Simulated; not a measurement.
# Ta2C: a trial structure relaxed

Where does this trial cell of Ta2C go when cell and atoms are let free?

Method: DFT PBE, scalar-relativistic, plane waves, PAW.

## 1. The system as given

It takes space group P6/mmm (No. 191, hexagonal). The conventional cell has a = 3.240 Å, b = 3.240 Å, c = 5.552 Å, α = 90.00°, β = 90.00°, γ = 120.00°. Around Ta (site symmetry 6mm) lie 1 C at 1.59 Å. Around C (site symmetry 6/mmm) lie 2 Ta at 1.59 Å.

Structure file:

```
CELL_PARAMETERS angstrom
3.24014 0.00000 0.00000
-1.62007 2.80604 0.00000
0.00000 0.00000 5.55229
ATOMIC_POSITIONS crystal
Ta 0.00000 0.00000 0.21392
Ta 0.00000 0.00000 0.78608
C 0.00000 0.00000 0.50000
```

Recipe of the guess: random cell by space group and Wyckoff sites (P6/mmm, No. 191). Lengths come from tabulated atomic sizes and are only a guess.

## 2. A first look at the guess

input.yaml

```yaml
crystal:
  lattice:
    - [3.24014101, 0.0, 0.0]
    - [-1.6200705, 2.80604443, 0.0]
    - [0.0, 0.0, 5.55228624]
  atoms:
    - { symbol: Ta, position: [0.0, 0.0, 0.21392486] }
    - { symbol: Ta, position: [0.0, 0.0, 0.78607514] }
    - { symbol: C, position: [0.0, 0.0, 0.5] }
basis:
  ecutwfc: 420
kpoints:
  mp_grid: { grid: [6, 6, 4] }
hamiltonian:
  xc: pbe
scf:
  occupations: { method: gaussian, width: 0.1 }
  lower_state_search: "off"
output:
  forces: true
  stress: true
  eigenvalues: true
```

Started as:

```console
$ dft run input.yaml --threads 1 --pin off --max-ram 2560MiB --backend cpu --events-out ev --progress --plain --runs-dir out
```

What it wrote (excerpt; [...] marks lines left out):

```text
Warning: RAYON_NUM_THREADS=1 ignored (pool sized by the plan → 1); use --threads N
[...]
Pseudopotentials: kind: paw
Pseudopotential: Ta, paw, valence charge 13, recommended cutoff 420 eV (normal), Ta.paw
Pseudopotential: C, paw, valence charge 4, recommended cutoff 420 eV (normal), C.paw
Functional definition: PBE
[...]
Crystal: 3 atoms, lattice volume = 50.481 Å³
Basis set: ecut = 420 eV, 991 PW (Γ), exchange–correlation on 48×48×80 points (8 copies of the dense FFT grid, shifted against one another)
Bands: 19, of which v1, the nominal top of the filled ones, is band 15 counted from 1 (14 counted from 0)
Symmetry: 24 space group operations
Space group: P6/mmm (ITA 191), of the structure as read, at distance tolerance 3.7e-5 Å
k-points: 21 of 144
[...]
SCF iter   1: F=—  HF=-20105.403712 eV  |F-HF|=—  |Δ(HF+E_count)|=         —  Δρ=2.69e-2  dr2=3.68e-1  ethr=1.77e-3  ⟨swp⟩=5.0  Hψ=1853  notcnv=0
[...]
SCF iter   7: F=-20105.282156 eV  HF=-20105.282156 eV  |F-HF|=1.87e-8  |Δ(HF+E_count)|=   9.34e-7  Δρ=1.16e-5  dr2=5.96e-8  ethr=3.33e-10  ⟨swp⟩=5.1  Hψ=1900  notcnv=0
the search or the solves at the SCF's close seem to have found levels that the self-consistency loop had missed (the run counts 1). By its estimate they hold under 1e-12 electrons; where the run keeps them, the occupations were computed again with them
[...]
SCF converged after 7 iterations
Free energy (F): -20105.282156 eV
[...]
E sigma→0 (E₀):  -20105.278037 eV
Entropy (-TS):   -0.008238 eV (-2.746 meV/atom)
Fermi energy:    14.025851 eV
[...]
--- Forces (eV/Å), atoms counted from 1 ---
  atom   1  Ta    -0.00000000     0.00000000   -12.86953677
  atom   2  Ta     0.00000000     0.00000000    12.86953677
  atom   3  C      0.00000000    -0.00000000     0.00000000
[...]
--- Stress (GPa, compression-positive) ---
      -14.604008       0.000000       0.000000
       -0.000000     -14.604008       0.000000
        0.000000       0.000000     223.037400
  P = ⅓ Tr σ = 64.6098 GPa (646.098 kbar)
--- Band table (eV; the first three rows and the last of 21) ---
  k-point 0: bands = ["-53.4437", "-53.2467", "-21.7756", "-20.0724", "-19.8207", "-19.8207", "-19.5663", "-19.5663", "3.4043", "8.7495", "10.9271", "11.0848", "11.0848", "13.4522", "14.0621", "14.3941", "14.3941", "15.7615", "15.7615"]
[...]
```

It took 2.6 s on 1 thread of Intel Xeon at 2.70GHz, shared host; peak memory 0.33 GiB.

From the probe: pressure 64.6 GPa, largest force 12.87 eV/Å, gap on this mesh none (metal). A cheap, loose relaxation comes first.

## 3. A loose first relaxation

input.yaml: that of step 2 with these lines changed.

```diff
@@ -22 +22,6 @@
   eigenvalues: true
+relax:
+  adjacent_minimum: "off"
+  f_tol: 0.04
+  max_steps: 70
+  cell: { stress_tol: 0.4 }
```

Started as:

```console
$ dft run input.yaml --threads 1 --pin off --max-ram 2560MiB --backend cpu --events-out ev --progress --plain --runs-dir out
```

What it wrote:

```text
Warning: RAYON_NUM_THREADS=1 ignored (pool sized by the plan → 1); use --threads N
Engine: dft, x86_64-unknown-linux-gnu
[... 4 set-up lines as earlier in the session ...]
  parameter kappa = 0.804
  parameter beta = 0.06672455060314922
  exchange = pbe_x(kappa = kappa, mu = beta*pi^2/3)
  correlation = pbe_c(beta = beta)
Crystal: 3 atoms, lattice volume = 50.481 Å³
Basis set: ecut = 420 eV, 991 PW (Γ), exchange–correlation on 48×48×80 points (8 copies of the dense FFT grid, shifted against one another)
Bands: 19, of which v1, the nominal top of the filled ones, is band 15 counted from 1 (14 counted from 0)
[... 2 set-up lines as earlier in the session ...]
k-points: 21 of 144
Non-local potential: Ta, projectors of the file, l = 0: 3, l = 1: 2, l = 2: 2, l = 3: 1
Non-local potential: C, projectors of the file, l = 0: 2, l = 1: 2, l = 2: 1
PAW form: soft (Blöchl's): semilocal exchange-correlation on the pseudo side does not see the compensation charge
PAW one-centre angular grid: Ta, 590 points (default); XC on 64 Gauss nodes
PAW one-centre angular grid: C, 110 points (default); XC on 64 Gauss nodes
Initial density: superposition of atomic densities (neutral atoms: chi_scale 0, normalization atom), corrected by the library's trained network
Initial wavefunctions: pseudopotential atomic-orbital guess
Functional: x = pbe(κ = 0.804, μ = 0.2195149727645171), c = pbe(β = 0.06672455060314922)
SCF iter   1: F=—  HF=-20105.403712 eV  |F-HF|=—  |Δ(HF+E_count)|=         —  Δρ=2.69e-2  dr2=3.68e-1  ethr=1.77e-3  ⟨swp⟩=5.0  Hψ=1853  notcnv=0
preconditioner: auto → Kerker (q_TF=auto, 2.502 Å⁻¹)  [metal: Δε(μ)=0.009 eV  Ē_g=5.852 eV  σ=0.100 eV  W_gap=0.05  n_scr=10 (ndim 8)  ℏωp=19.6 eV  f_vac=0.000  D(μ)=1.38/eV (n_scr^D=2)]
SCF iter   2: F=—  HF=-20105.326914 eV  |F-HF|=—  |Δ(HF+E_count)|=   7.68e-2  Δρ=1.26e-2  dr2=1.60e-1  ethr=1.23e-3  ⟨swp⟩=1.7  Hψ=588  notcnv=0
SCF iter   3: F=—  HF=-20105.291941 eV  |F-HF|=—  |Δ(HF+E_count)|=   3.50e-2  Δρ=5.24e-3  dr2=3.50e-2  ethr=5.34e-4  ⟨swp⟩=2.4  Hψ=557  notcnv=0
SCF iter   4: F=—  HF=-20105.282570 eV  |F-HF|=—  |Δ(HF+E_count)|=   9.37e-3  Δρ=1.42e-3  dr2=2.69e-3  ethr=1.17e-4  ⟨swp⟩=2.0  Hψ=535  notcnv=0
SCF iter   5: F=—  HF=-20105.282131 eV  |F-HF|=—  |Δ(HF+E_count)|=   4.40e-4  Δρ=3.30e-4  dr2=5.70e-5  ethr=8.95e-6  ⟨swp⟩=2.0  Hψ=529  notcnv=0
SCF iter   6: F=—  HF=-20105.282155 eV  |F-HF|=—  |Δ(HF+E_count)|=   2.40e-5  Δρ=6.27e-5  dr2=1.68e-6  ethr=1.90e-7  ⟨swp⟩=2.1  Hψ=560  notcnv=0
SCF iter   7: F=-20105.282156 eV  HF=-20105.282156 eV  |F-HF|=1.87e-8  |Δ(HF+E_count)|=   9.34e-7  Δρ=1.16e-5  dr2=5.96e-8  ethr=3.33e-10  ⟨swp⟩=5.1  Hψ=1900  notcnv=0
the search or the solves at the SCF's close seem to have found levels that the self-consistency loop had missed (the run counts 1). By its estimate they hold under 1e-12 electrons; where the run keeps them, the occupations were computed again with them
SCF 1 converged in 7 iterations: F = -20105.282156 eV  dr2 = 5.96e-8
relax step   1: F+E_penalty+E_count = -20105.28215580 eV  Δ(F+E_penalty+E_count) = +0.000e0 eV  max|allowed force component| = 1.287e1 eV/Å  Δτ_max = 0.0000 Å  P = +64.610 GPa  Ω = 50.481 Å³  (7 SCF iters, dr2 threshold 1.00e-7 eV, accepted)
Crystal: 3 atoms, lattice volume = 52.267 Å³
Basis set: ecut = 420 eV, 1051 PW (Γ), exchange–correlation on 48×48×80 points (8 copies of the dense FFT grid, shifted against one another)
Initial density: handed on by an earlier stage of this run
Initial wavefunctions: those handed on with the density
SCF iter   1: F=—  HF=-20108.892198 eV  |F-HF|=—  |Δ(HF+E_count)|=         —  Δρ=3.91e-2  dr2=1.04e0  ethr=3.10e-3  ⟨swp⟩=7.3  Hψ=2124  notcnv=0
preconditioner: auto → none  [insulator: Δε(μ)=0.219 eV  Ē_g=5.226 eV  σ=0.100 eV  W_gap=0.63  n_scr=10 (ndim 8)  ℏωp=19.2 eV  f_vac=0.000  D(μ)=1.63/eV (n_scr^D=10)  ε∞_Penn≈14.5]
SCF iter   2: F=—  HF=-20108.673234 eV  |F-HF|=—  |Δ(HF+E_count)|=   2.19e-1  Δρ=8.53e-3  dr2=1.04e-1  ethr=3.10e-3  ⟨swp⟩=2.0  Hψ=756  notcnv=0  defer=2
SCF iter   3: F=—  HF=-20108.657872 eV  |F-HF|=—  |Δ(HF+E_count)|=   1.54e-2  Δρ=6.23e-3  dr2=4.79e-2  ethr=3.46e-4  ⟨swp⟩=2.3  Hψ=729  notcnv=0  defer=3
SCF iter   4: F=—  HF=-20108.650864 eV  |F-HF|=—  |Δ(HF+E_count)|=   7.01e-3  Δρ=1.62e-3  dr2=5.29e-4  ethr=1.60e-4  ⟨swp⟩=2.0  Hψ=551  notcnv=0  defer=3
SCF iter   5: F=—  HF=-20108.651143 eV  |F-HF|=—  |Δ(HF+E_count)|=   2.79e-4  Δρ=1.86e-4  dr2=1.05e-5  ethr=1.76e-6  ⟨swp⟩=2.3  Hψ=618  notcnv=0  defer=3
SCF iter   6: F=—  HF=-20108.651096 eV  |F-HF|=—  |Δ(HF+E_count)|=   4.68e-5  Δρ=3.07e-5  dr2=1.58e-7  ethr=1.00e-9  ⟨swp⟩=5.3  Hψ=2113  notcnv=0
SCF iter   7: F=-20108.651096 eV  HF=-20108.651096 eV  |F-HF|=1.92e-9  |Δ(HF+E_count)|=   1.18e-7  Δρ=4.48e-6  dr2=4.46e-9  ethr=5.26e-10  ⟨swp⟩=2.6  Hψ=1508  notcnv=0
SCF 2 converged in 7 iterations: F = -20108.651096 eV  dr2 = 4.46e-9
relax step   2: F+E_penalty+E_count = -20108.65109647 eV  Δ(F+E_penalty+E_count) = -3.369e0 eV  max|allowed force component| = 4.173e0 eV/Å  Δτ_max = 0.0440 Å  P = +31.022 GPa  Ω = 52.267 Å³  energy of the carried Pulay correction = -1.690e-3 eV  (7 SCF iters, dr2 threshold 3.00e-7 eV, accepted)
Crystal: 3 atoms, lattice volume = 52.919 Å³
Basis set: ecut = 420 eV, 1029 PW (Γ), exchange–correlation on 48×48×80 points (8 copies of the dense FFT grid, shifted against one another)
iter 1 solved again at ethr=1.30e-3 eV; its pass at ethr=3.10e-3 eV (dr2=3.90e-1 eV) is discarded
SCF iter   1: F=—  HF=-20110.201649 eV  |F-HF|=—  |Δ(HF+E_count)|=         —  Δρ=2.19e-2  dr2=3.90e-1  ethr=1.30e-3  ⟨swp⟩=1.0  Hψ=2688  notcnv=0
preconditioner: auto → Kerker (q_TF=auto, 2.482 Å⁻¹)  [metal: Δε(μ)=0.073 eV  Ē_g=5.104 eV  σ=0.100 eV  W_gap=0.36  n_scr=10 (ndim 8)  ℏωp=19.1 eV  f_vac=0.000  D(μ)=2.10/eV (n_scr^D=22)]
SCF iter   2: F=—  HF=-20110.138705 eV  |F-HF|=—  |Δ(HF+E_count)|=   6.29e-2  Δρ=1.03e-2  dr2=8.02e-2  ethr=1.30e-3  ⟨swp⟩=2.0  Hψ=478  notcnv=0
preconditioner: auto → none  [insulator: Δε(μ)=0.241 eV  Ē_g=5.174 eV  σ=0.100 eV  W_gap=0.63  n_scr=10 (ndim 8)  ℏωp=19.1 eV  f_vac=0.000  D(μ)=1.59/eV (n_scr^D=10)  ε∞_Penn≈14.6]
SCF iter   3: F=—  HF=-20110.117606 eV  |F-HF|=—  |Δ(HF+E_count)|=   2.11e-2  Δρ=3.09e-3  dr2=2.16e-2  ethr=2.67e-4  ⟨swp⟩=2.0  Hψ=709  notcnv=0
SCF iter   4: F=—  HF=-20110.114763 eV  |F-HF|=—  |Δ(HF+E_count)|=   2.84e-3  Δρ=8.29e-4  dr2=9.65e-4  ethr=7.21e-5  ⟨swp⟩=2.0  Hψ=542  notcnv=0
SCF iter   5: F=—  HF=-20110.114634 eV  |F-HF|=—  |Δ(HF+E_count)|=   1.29e-4  Δρ=2.63e-4  dr2=1.75e-5  ethr=3.22e-6  ⟨swp⟩=2.2  Hψ=570  notcnv=0
SCF iter   6: F=—  HF=-20110.114594 eV  |F-HF|=—  |Δ(HF+E_count)|=   3.95e-5  Δρ=3.67e-5  dr2=5.81e-7  ethr=5.82e-8  ⟨swp⟩=2.4  Hψ=606  notcnv=0
SCF iter   7: F=-20110.114594 eV  HF=-20110.114594 eV  |F-HF|=3.67e-10  |Δ(HF+E_count)|=   1.68e-7  Δρ=4.98e-6  dr2=6.76e-9  ethr=1.00e-9  ⟨swp⟩=5.9  Hψ=1672  notcnv=0
SCF 3 converged in 7 iterations: F = -20110.114594 eV  dr2 = 6.76e-9
relax step   3: F+E_penalty+E_count = -20110.11459423 eV  Δ(F+E_penalty+E_count) = -1.463e0 eV  max|allowed force component| = 1.870e0 eV/Å  Δτ_max = 0.0008 Å  P = +13.714 GPa  Ω = 52.919 Å³  energy of the carried Pulay correction = -2.293e-3 eV  (7 SCF iters, dr2 threshold 3.00e-7 eV, accepted)
[... from here on, the SCF cycles and remarks between the steps are left out ...]
relax step   4: F+E_penalty+E_count = -20110.81974789 eV  Δ(F+E_penalty+E_count) = -7.052e-1 eV  max|allowed force component| = 9.556e-1 eV/Å  Δτ_max = 0.0002 Å  P = +11.913 GPa  Ω = 49.521 Å³  energy of the carried Pulay correction = +9.335e-4 eV  (7 SCF iters, dr2 threshold 3.00e-7 eV, accepted)
relax step   5: F+E_penalty+E_count = -20111.12487897 eV  Δ(F+E_penalty+E_count) = -3.051e-1 eV  max|allowed force component| = 1.014e0 eV/Å  Δτ_max = 0.0239 Å  P = +4.136 GPa  Ω = 50.651 Å³  energy of the carried Pulay correction = -1.632e-4 eV  (7 SCF iters, dr2 threshold 3.00e-7 eV, accepted)
relax step   6: F+E_penalty+E_count = -20111.25489503 eV  Δ(F+E_penalty+E_count) = -1.300e-1 eV  max|allowed force component| = 2.151e-1 eV/Å  Δτ_max = 0.0066 Å  P = +2.187 GPa  Ω = 49.573 Å³  energy of the carried Pulay correction = +8.826e-4 eV  (7 SCF iters, dr2 threshold 3.00e-7 eV, accepted)
relax step   7: F+E_penalty+E_count = -20111.27267980 eV  Δ(F+E_penalty+E_count) = -1.778e-2 eV  max|allowed force component| = 1.042e-2 eV/Å  Δτ_max = 0.0018 Å  P = +0.563 GPa  Ω = 49.609 Å³  energy of the carried Pulay correction = +8.471e-4 eV  (7 SCF iters, dr2 threshold 3.00e-7 eV, accepted)
relax step   8: F+E_penalty+E_count = -20111.27328009 eV  Δ(F+E_penalty+E_count) = -6.003e-4 eV  max|allowed force component| = 1.364e-2 eV/Å  Δτ_max = 0.0045 Å  P = +0.195 GPa  Ω = 49.535 Å³  energy of the carried Pulay correction = +9.205e-4 eV  (6 SCF iters, dr2 threshold 3.00e-7 eV, accepted)
relax step   9: F+E_penalty+E_count = -20111.27416495 eV  Δ(F+E_penalty+E_count) = -8.849e-4 eV  max|allowed force component| = 7.932e-3 eV/Å  Δτ_max = 0.0012 Å  P = -0.285 GPa  Ω = 49.790 Å³  energy of the carried Pulay correction = +6.701e-4 eV  (6 SCF iters, dr2 threshold 3.00e-7 eV, accepted)
relax step  10: F+E_penalty+E_count = -20111.32147521 eV  Δ(F+E_penalty+E_count) = -4.731e-2 eV  max|allowed force component| = 1.898e-2 eV/Å  Δτ_max = 0.0000 Å  P = +0.526 GPa  Ω = 49.790 Å³  stress off target by 2.24e0 GPa  SCF on the basis re-selected at this cell (its energy is not comparable with the rows above)  (7 SCF iters)
relax step  11: F+E_penalty+E_count = -20111.32391540 eV  Δ(F+E_penalty+E_count) = -2.440e-3 eV  max|allowed force component| = 3.714e-2 eV/Å  Δτ_max = 0.0024 Å  P = -0.082 GPa  Ω = 49.874 Å³  energy of the carried Pulay correction = -1.049e-4 eV  (6 SCF iters, dr2 threshold 3.00e-7 eV, accepted)
iter 1 solved again at ethr=4.03e-8 eV; its pass at ethr=3.10e-3 eV (dr2=1.21e-5 eV) is discarded
SCF iter   1: F=—  HF=-20111.323993 eV  |F-HF|=—  |Δ(HF+E_count)|=         —  Δρ=1.08e-4  dr2=1.45e-7  ethr=4.03e-8  ⟨swp⟩=3.7  Hψ=2979  notcnv=0
preconditioner: auto → none  [metal: Δε(μ)=0.035 eV  Ē_g=5.107 eV  σ=0.100 eV  W_gap=0.19  n_scr=4 (ndim 8)  ℏωp=19.7 eV  f_vac=0.000  D(μ)=2.33/eV (n_scr^D=24)]
SCF iter   2: F=—  HF=-20111.323996 eV  |F-HF|=—  |Δ(HF+E_count)|=   2.95e-6  Δρ=5.38e-5  dr2=4.66e-8  ethr=4.83e-10  ⟨swp⟩=2.0  Hψ=606  notcnv=0
SCF iter   3: F=—  HF=-20111.324001 eV  |F-HF|=—  |Δ(HF+E_count)|=   4.94e-6  Δρ=6.89e-6  dr2=9.09e-8  ethr=1.55e-10  ⟨swp⟩=2.2  Hψ=602  notcnv=0
iter 4 did not close the SCF: its close was put off for the readings that it lacked (scf_convergence_deferred on its scf_iter line)
SCF iter   4: F=-20111.324001 eV  HF=-20111.324001 eV  |F-HF|=0.00e0  |Δ(HF+E_count)|=   3.27e-8  Δρ=5.21e-7  dr2=1.15e-10  ethr=1.55e-10  ⟨swp⟩=2.0  Hψ=514  notcnv=0
iter 5 did not close the SCF: its close was put off for the readings that it lacked (scf_convergence_deferred on its scf_iter line)
SCF iter   5: F=-20111.324001 eV  HF=-20111.324001 eV  |F-HF|=7.28e-12  |Δ(HF+E_count)|=  5.09e-11  Δρ=2.58e-7  dr2=1.28e-11  ethr=1.00e-12  ⟨swp⟩=2.4  Hψ=616  notcnv=0
SCF iter   6: F=-20111.324001 eV  HF=-20111.324001 eV  |F-HF|=7.28e-12  |Δ(HF+E_count)|=  7.28e-12  Δρ=6.56e-8  dr2=2.33e-12  ethr=1.00e-12  ⟨swp⟩=2.0  Hψ=1138  notcnv=0
SCF 12 converged in 6 iterations: F = -20111.324001 eV  dr2 = 2.33e-12
relax step  12: F+E_penalty+E_count = -20111.32400127 eV  Δ(F+E_penalty+E_count) = -8.586e-5 eV  max|allowed force component| = 3.726e-2 eV/Å  Δτ_max = 0.0000 Å  P = -0.079 GPa  Ω = 49.874 Å³  stress off target by 1.05e-1 GPa  SCF on the basis re-selected at this cell (its energy is not comparable with the rows above)  (6 SCF iters)
basis re-selected at this cell: Δ(F+E_penalty+E_count) = -8.586e-5 eV, ΔP = +0.003 GPa vs the last step (what re-selecting the basis moved, of the pressure what is left beyond the Pulay correction that the steps carried, after the strain that the cell walked since its last selection, with what the two solves' SCF thresholds leave and, on support functions, any second-order correction that the steps lacked; it is no measure of the basis error at this ecutwfc). This SCF's stress stands 1.05e-1 GPa from its target on what of the cell is left free (relax.cell.stress_tol is 4.00e-1 GPa) and its largest allowed force component is 3.73e-2 eV/Å (relax.f_tol is 4.00e-2 eV/Å): within both
SCF converged after 6 iterations
Free energy (F): -20111.324001 eV
Harris-Foulkes:  -20111.324001 eV  (|F-HF|=7.28e-12)
Internal energy: -20111.312328 eV  (E = F + TS)
E sigma→0 (E₀):  -20111.318165 eV
Entropy (-TS):   -0.011673 eV (-3.891 meV/atom)
Fermi energy:    14.726751 eV
--- Per-component energies (eV) ---
  E_band       = -291.184894
  E_kinetic    = 811.217350
  E_local      = -1513.839506  (includes V_loc(G=0)·N_el)
  E_nonlocal   = 59.941544
  E_hartree    = 522.884538
  E_xc         = -481.359268
  E_vxc        = -462.816451  (∫ρ·V_xc dr)
  E_paw        = -16891.739112  (= ΣΔE_a)
  E_vpaw       = -231.457177  (= ΣTr[D̂ρ^β])
  E_aug_tail   = 0.000304  (compensation charges beyond the density's cutoff)
  E_ewald      = -2618.418178
  E_smearing   = -0.011673  (= −TS)
  E_closure    = 0.000000  (closes the sum)
  Σ components = -20111.324001   (vs F -20111.324001, Δ=0.00e0)
--- Forces (eV/Å), atoms counted from 1 ---
  atom   1  Ta     0.00000000    -0.00000000     0.03725597
  atom   2  Ta    -0.00000000     0.00000000    -0.03725597
  atom   3  C      0.00000000    -0.00000000     0.00000000
  max |Σ_I F_I| component: 1.64e-32 eV/Å
--- Stress (GPa, compression-positive) ---
       -0.066141      -0.000000      -0.000000
        0.000000      -0.066141       0.000000
       -0.000000       0.000000      -0.105412
  P = ⅓ Tr σ = -0.0792 GPa (-0.792 kbar)
--- Band table (eV; the first three rows and the last of 21) ---
  k-point 0: bands = ["-53.0217", "-53.0039", "-19.9301", "-19.5998", "-18.9688", "-18.9688", "-18.9437", "-18.9437", "3.2081", "8.4193", "9.0518", "11.3619", "12.4252", "15.3317", "15.3317", "15.6223", "15.6223", "15.9413", "15.9413"]
  k-point 1: bands = ["-53.0217", "-53.0039", "-19.9231", "-19.6074", "-18.9683", "-18.9683", "-18.9442", "-18.9442", "3.3222", "7.7840", "9.4381", "10.9745", "13.1925", "15.3440", "15.3440", "15.6087", "15.6087", "16.0593", "16.0593"]
  k-point 2: bands = ["-53.0217", "-53.0039", "-19.9158", "-19.6152", "-18.9677", "-18.9677", "-18.9448", "-18.9448", "3.4497", "7.3394", "9.6459", "10.7497", "13.8009", "15.3577", "15.3577", "15.5937", "15.5937", "16.2062", "16.2062"]
  k-point 20: bands = ["-52.9106", "-52.8936", "-19.7625", "-19.7625", "-19.7278", "-19.7278", "-19.7097", "-19.4340", "6.2943", "11.2152", "11.4252", "11.4252", "12.8048", "12.8048", "14.4074", "14.4074", "15.1255", "15.1255", "18.6217"]
--- Relaxed structure (10 steps of the walk, 10 accepted, 2 SCFs on fresh bases) ---
  F+E_penalty+E_count = -20111.32400127 eV   max|allowed force component| = 3.726e-2 eV/Å   (the final SCF, on the basis selected at the relaxed cell)
  cell:  # Å, volume = 49.8743 Å³
    - [2.8664165903862933, -2.5537875486803952e-9, 1.0468536850575e-32]
    - [-1.4332082929815015, 2.482389586380598, -1.2643058012159278e-32]
    - [1.5045463663783e-32, -1.446679198440673e-32, 7.009187270621814]
  atoms:
    - { symbol: Ta, position: [-1.3771717755566567e-33, 5.326067803576701e-34, 0.21064303768712409] }
    - { symbol: Ta, position: [1.718561190575096e-33, -7.257024318584673e-34, 0.7893569623128756] }
    - { symbol: C, position: [-3.41389415018438e-34, 1.9309565150079615e-34, 0.49999999999999994] }
```

It took 25 s on 1 thread of Intel Xeon at 2.70GHz, shared host; peak memory 0.35 GiB.

Step by step:

| step | energy from step 1 (eV/cell) | largest force component (eV/Å) | pressure (GPa) | volume (Å³) |
| --- | --- | --- | --- | --- |
| 1 | 0.0000 | 12.8695 | 64.61 | 50.48 |
| 2 | -3.3689 | 4.1725 | 31.02 | 52.27 |
| 3 | -4.8324 | 1.8696 | 13.71 | 52.92 |
| 4 | -5.5376 | 0.9556 | 11.91 | 49.52 |
| 5 | -5.8427 | 1.0144 | 4.14 | 50.65 |
| 6 | -5.9727 | 0.2151 | 2.19 | 49.57 |
| 7 | -5.9905 | 0.0104 | 0.56 | 49.61 |
| 8 | -5.9911 | 0.0136 | 0.19 | 49.53 |
| 9 | -5.9920 | 0.0079 | -0.28 | 49.79 |
| 10 | -6.0393 | 0.0190 | 0.53 | 49.79 |
| 11 | -6.0418 | 0.0371 | -0.08 | 49.87 |
| 12 | -6.0418 | 0.0373 | -0.08 | 49.87 |

Step 1 is the start. Steps 10, 12 each repeat the geometry before them on a plane-wave basis chosen anew, so the energy can jump there without any move.

|  | before | after | change |
| --- | --- | --- | --- |
| a (Å) | 3.240 | 2.866 | -11.5 % |
| b (Å) | 3.240 | 2.866 | -11.5 % |
| c (Å) | 5.552 | 7.009 | +26.2 % |
| volume (Å³/atom) | 16.83 | 16.62 | -1.2 % |
| shortest distance (Å) | 1.588 | 2.028 | +27.7 % |
| space group (0.01 Å) | P6/mmm | P6/mmm | same |

The run keeps the 24 symmetry operations of the start, so it could not have lowered the symmetry.

(Continued in part 2 of 2.)
